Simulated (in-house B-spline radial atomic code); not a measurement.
# Rf³⁶⁺: RPA and G0W0 on different mean-field starts

Question: which mean-field start gives which removal energy for Rf³⁶⁺, before and after G0W0?

Method: RPA, second order, AC-SOSEX and G0W0 (contour deformation) on a non-relativistic mean field, all electrons; no spin-orbit coupling, Breit or QED terms. Code: an in-house B-spline radial atomic code, version 1.

## 1. The system

- element: rutherfordium (Z = 104)
- charge: +36
- electrons: 68
- configuration: [Xe] 4f14 (taken from the isoelectronic series)
- Hamiltonian: non-relativistic, point nucleus
- starts: Hartree-Fock, PBE, TPSS, exchange-only LDA, r2SCAN

Outer shells as boxes (Hund's rule):

Rf36+
```
[Xe] core
4f [↑↓][↑↓][↑↓][↑↓][↑↓][↑↓][↑↓]
```

## 2. Hartree-Fock start

Input settings:

```ini
Z = 104
electrons = 68.0
configuration = [Xe] 4f14
hamiltonian = nr
method = hf
lmax = 9
spin_polarised = False
box_radius = 2.67
intervals = 49
```

Command:

```console
$ python run_gw.py task.json out
```

One command runs all members of the session, one after another, from task.json.

Results of the run (chosen fields of its result record, rounded):

```text
{
  "status": "converged",
  "energies [hartree]": {
    "mean_field": -33733.16567,
    "exx_total": -33733.16567,
    "exchange": -480.760894,
    "rpa": -6.0365017,
    "rpa_summed": -5.8568721,
    "direct_second_order": -6.4666404,
    "second_order_exchange": 1.6093084,
    "sosex": 1.5571869
  },
  "rpa_by_multipole [hartree]": [-1.04904, -2.0692, -1.0143, -0.733036, -0.417027, -0.270759, -0.159002, -0.0856151, -0.0389918, -0.0142497, -0.00460847, -0.000909926, -0.000133227],
  "polarisability [bohr^3: independent particles, RPA]": [0.161058, 0.110061],
  "gap [hartree]": 6.338345,
  "levels [hartree]": [
    {"name": "5p", "occ": 1, "e": -48.07558, "sx": -3.238035, "vxc": -3.238035, "sc": -0.06244904, "z": 0.9880039, "qp": -48.14088, "tail": -0.002853634},
    {"name": "5s", "occ": 1, "e": -51.16765, "sx": -3.710635, "vxc": -3.710635, "sc": 0.2022042, "z": 0.9490222, "qp": -50.96807, "tail": -0.002618172},
    {"name": "4f", "occ": 1, "e": -70.09674, "sx": -7.366367, "vxc": -7.366367, "sc": 0.1569279, "z": 0.9870093, "qp": -69.94789, "tail": -0.008087367},
    {"name": "4d", "occ": 1, "e": -85.96609, "sx": -8.056799, "vxc": -8.056799, "sc": 0.2942669, "z": 0.9545452, "qp": -85.67869, "tail": -0.006866447},
    {"name": "5d", "occ": 0, "e": -41.73724, "sx": -1.641676, "vxc": -1.641676, "sc": -0.1103495, "z": 0.990209, "qp": -41.85082, "tail": -0.00323317}
  ]
}
```

Wall time 3.8 s (1 thread, shared host).

In the record, exx_total is the Hartree-Fock functional on the start's orbitals, rpa_summed the RPA energy up to lmax and rpa the same with the tail beyond it, gap the smallest same-spin excitation energy of the start. For a level, e is the start's value, sx and sc the exchange and correlation self-energies, vxc the start's own term, z the quasi-particle weight, and qp = e + sx − vxc + sc + tail. Deeper levels of weight under 0.85 meet poles of the self-energy and are not shown.

Highest level 5p: -1308.20 eV in the start, -1309.98 eV after G0W0, weight 0.99.

The largest part of the RPA energy comes from multipole 1 (35 % of the sum).

## 3. PBE start

The settings differ from step 2 so:

```diff
@@ -4,3 +4,3 @@
 hamiltonian = nr
-method = hf
+method = pbe,pbe
 lmax = 9
```

Main fields:

```text
{
  "status": "converged",
  "energies [hartree]": {
    "mean_field": -33735.9082,
    "exx_total": -33733.1329,
    "exchange": -480.6561229,
    "rpa": -6.2879891,
    "rpa_summed": -6.106266,
    "direct_second_order": -6.7944375,
    "second_order_exchange": 1.6866186,
    "sosex": 1.6229896
  },
  "rpa_by_multipole [hartree]": [-1.09733, -2.17368, -1.0562, -0.76335, -0.429303, -0.277425, -0.162172, -0.087112, -0.0395553, -0.0144251, -0.00465848, -0.000917498, -0.000134162],
  "polarisability [bohr^3: independent particles, RPA]": [0.203733, 0.127971],
  "gap [hartree]": 4.85317,
  "levels [hartree]": [
    {"name": "5p", "occ": 1, "e": -47.38647, "sx": -3.273412, "vxc": -2.586163, "sc": -0.05853409, "z": 0.982787, "qp": -48.13516, "tail": -0.002904108},
    {"name": "5s", "occ": 1, "e": -50.04719, "sx": -3.739935, "vxc": -2.621875, "sc": 0.3615593, "z": 0.8647658, "qp": -50.80613, "tail": -0.002436796},
    {"name": "4f", "occ": 1, "e": -68.37148, "sx": -7.364174, "vxc": -5.635253, "sc": 0.1835839, "z": 0.9876896, "qp": -69.92499, "tail": -0.008174848},
    {"name": "5d", "occ": 0, "e": -42.5333, "sx": -1.687538, "vxc": -2.494149, "sc": -0.1249934, "z": 0.9866028, "qp": -41.85502, "tail": -0.003337037}
  ]
}
```

It took 3.9 s on 1 thread, shared host.

The 5p level moves from -1289.45 to -1309.82 eV (weight 0.98).

## 4. TPSS start

The settings differ from step 3 so:

```diff
@@ -4,3 +4,3 @@
 hamiltonian = nr
-method = pbe,pbe
+method = tpss,tpss
 lmax = 9
```

Main fields:

```text
{
  "status": "converged",
  "energies [hartree]": {
    "mean_field": -33735.28376,
    "exx_total": -33733.14167,
    "exchange": -480.6460471,
    "rpa": -6.2793676,
    "rpa_summed": -6.0978629,
    "direct_second_order": -6.7835712,
    "second_order_exchange": 1.6840452,
    "sosex": 1.6207428
  },
  "rpa_by_multipole [hartree]": [-1.09498, -2.17117, -1.05487, -0.762369, -0.428773, -0.277095, -0.161977, -0.0870089, -0.0395052, -0.0144075, -0.00465285, -0.000916585, -0.000134027],
  "polarisability [bohr^3: independent particles, RPA]": [0.202912, 0.12765],
  "gap [hartree]": 4.877799,
  "levels [hartree]": [
    {"name": "5p", "occ": 1, "e": -47.39946, "sx": -3.270441, "vxc": -2.593394, "sc": -0.05866128, "z": 0.9829361, "qp": -48.13807, "tail": -0.002895863},
    {"name": "5s", "occ": 1, "e": -50.07935, "sx": -3.737289, "vxc": -2.648643, "sc": 0.3574169, "z": 0.8673589, "qp": -50.81301, "tail": -0.002437152},
    {"name": "4f", "occ": 1, "e": -68.36819, "sx": -7.363349, "vxc": -5.623242, "sc": 0.1828566, "z": 0.9876815, "qp": -69.93361, "tail": -0.008165173},
    {"name": "5d", "occ": 0, "e": -42.52166, "sx": -1.685457, "vxc": -2.476903, "sc": -0.1242549, "z": 0.9867122, "qp": -41.8578, "tail": -0.003326761}
  ]
}
```

It took 3.9 s on 1 thread, shared host.

Highest level 5p: -1289.81 eV in the start, -1309.90 eV after G0W0, weight 0.98.

## 5. Exchange-only LDA start

The settings differ from step 4 so:

```diff
@@ -4,3 +4,3 @@
 hamiltonian = nr
-method = tpss,tpss
+method = lda,
 lmax = 9
```

Main fields:

```text
{
  "status": "converged",
  "energies [hartree]": {
    "mean_field": -33715.44993,
    "exx_total": -33733.11542,
    "exchange": -480.5286396,
    "rpa": -6.290959,
    "rpa_summed": -6.1093059,
    "direct_second_order": -6.7986299,
    "second_order_exchange": 1.6872249,
    "sosex": 1.6234599
  },
  "rpa_by_multipole [hartree]": [-1.09965, -2.17436, -1.0564, -0.763363, -0.429279, -0.277381, -0.162128, -0.0870794, -0.0395418, -0.0144198, -0.00465648, -0.000916886, -0.000134057],
  "polarisability [bohr^3: independent particles, RPA]": [0.204147, 0.128152],
  "gap [hartree]": 4.84203,
  "levels [hartree]": [
    {"name": "5p", "occ": 1, "e": -47.31164, "sx": -3.275886, "vxc": -2.507813, "sc": -0.05704989, "z": 0.982656, "qp": -48.13967, "tail": -0.002904729},
    {"name": "5s", "occ": 1, "e": -49.96206, "sx": -3.741443, "vxc": -2.532345, "sc": 0.3739069, "z": 0.857595, "qp": -50.79967, "tail": -0.002417067},
    {"name": "4f", "occ": 1, "e": -68.26605, "sx": -7.362511, "vxc": -5.50833, "sc": 0.1855739, "z": 0.9876276, "qp": -69.94283, "tail": -0.008168927},
    {"name": "5d", "occ": 0, "e": -42.46961, "sx": -1.690421, "vxc": -2.427886, "sc": -0.1242189, "z": 0.9866243, "qp": -41.85971, "tail": -0.003339476}
  ]
}
```

Run time: 3.9 s. Hardware: 1 thread, shared host.

G0W0 moves 5p down by 22.5 eV, to -1309.95 eV.

## 6. r2SCAN start

The settings differ from step 5 so:

```diff
@@ -4,3 +4,3 @@
 hamiltonian = nr
-method = lda,
+method = r2scan
 lmax = 9
```

Main fields:

```text
{
  "status": "converged",
  "energies [hartree]": {
    "mean_field": -33736.5268,
    "exx_total": -33733.14629,
    "exchange": -480.6867026,
    "rpa": -6.244933,
    "rpa_summed": -6.064423,
    "direct_second_order": -6.7413051,
    "second_order_exchange": 1.6732855,
    "sosex": 1.6111621
  },
  "rpa_by_multipole [hartree]": [-1.08878, -2.16006, -1.04896, -0.757844, -0.426332, -0.275545, -0.161083, -0.0865321, -0.0392799, -0.0143279, -0.00462706, -0.00091199, -0.000133298],
  "polarisability [bohr^3: independent particles, RPA]": [0.199489, 0.126157],
  "gap [hartree]": 4.965574,
  "levels [hartree]": [
    {"name": "5p", "occ": 1, "e": -47.4549, "sx": -3.266576, "vxc": -2.644866, "sc": -0.05929796, "z": 0.9834396, "qp": -48.13877, "tail": -0.002864719},
    {"name": "5s", "occ": 1, "e": -50.17782, "sx": -3.732326, "vxc": -2.742232, "sc": 0.3409869, "z": 0.8773957, "qp": -50.82937, "tail": -0.002436739},
    {"name": "4f", "occ": 1, "e": -68.51028, "sx": -7.3623, "vxc": -5.765356, "sc": 0.1783464, "z": 0.9875936, "qp": -69.937, "tail": -0.008121859},
    {"name": "4d", "occ": 1, "e": -83.83993, "sx": -8.046718, "vxc": -5.913081, "sc": 0.3567494, "z": 0.9413679, "qp": -85.62362, "tail": -0.006806327},
    {"name": "5d", "occ": 0, "e": -42.48932, "sx": -1.685131, "vxc": -2.444438, "sc": -0.1223813, "z": 0.9870828, "qp": -41.85569, "tail": -0.003293118}
  ]
}
```

Wall time 3.8 s (1 thread, shared host).

The 5p level moves from -1291.31 to -1309.92 eV (weight 0.98).

## 7. All runs in one table

```tsv
start	level	mean field (eV)	G0W0 (eV)	weight	RPA (hartree)	RPA+SOSEX (hartree)	α, direct RPA (bohr³)	time
Hartree-Fock	5p	-1308.20	-1309.98	0.988	-6.03650	-4.47931	0.1101	3.8 s
PBE	5p	-1289.45	-1309.82	0.983	-6.28799	-4.66500	0.1280	3.9 s
TPSS	5p	-1289.81	-1309.90	0.983	-6.27937	-4.65862	0.1277	3.9 s
exchange-only LDA	5p	-1287.42	-1309.95	0.983	-6.29096	-4.66750	0.1282	3.9 s
r2SCAN	5p	-1291.31	-1309.92	0.983	-6.24493	-4.63377	0.1262	3.8 s
```

Times are single runs on a shared host.

## 8. What came out

| quantity | value |
| --- | --- |
| highest level, mean field (range over the runs) | -1308.20 to -1287.42 eV |
| highest level, G0W0 (range over the runs) | -1309.98 to -1309.82 eV |
| RPA correlation energy | -6.291 to -6.037 hartree |
| RPA+SOSEX | -4.6675 to -4.4793 hartree |

What this shows: Across the starts the mean-field level varies by 20.8 eV and the G0W0 level by 0.16 eV (0.75 % as much). Semilocal starts leave the level too high; G0W0 lowers it by 19 to 23 eV. The RPA energy is largest in size on exchange-only LDA and smallest on Hartree-Fock, 4.0 % apart; over the runs it loosely follows the gap of the start, as smaller excitation energies give more correlation. For so heavy an element the non-relativistic levels are a model, not the real atom's.
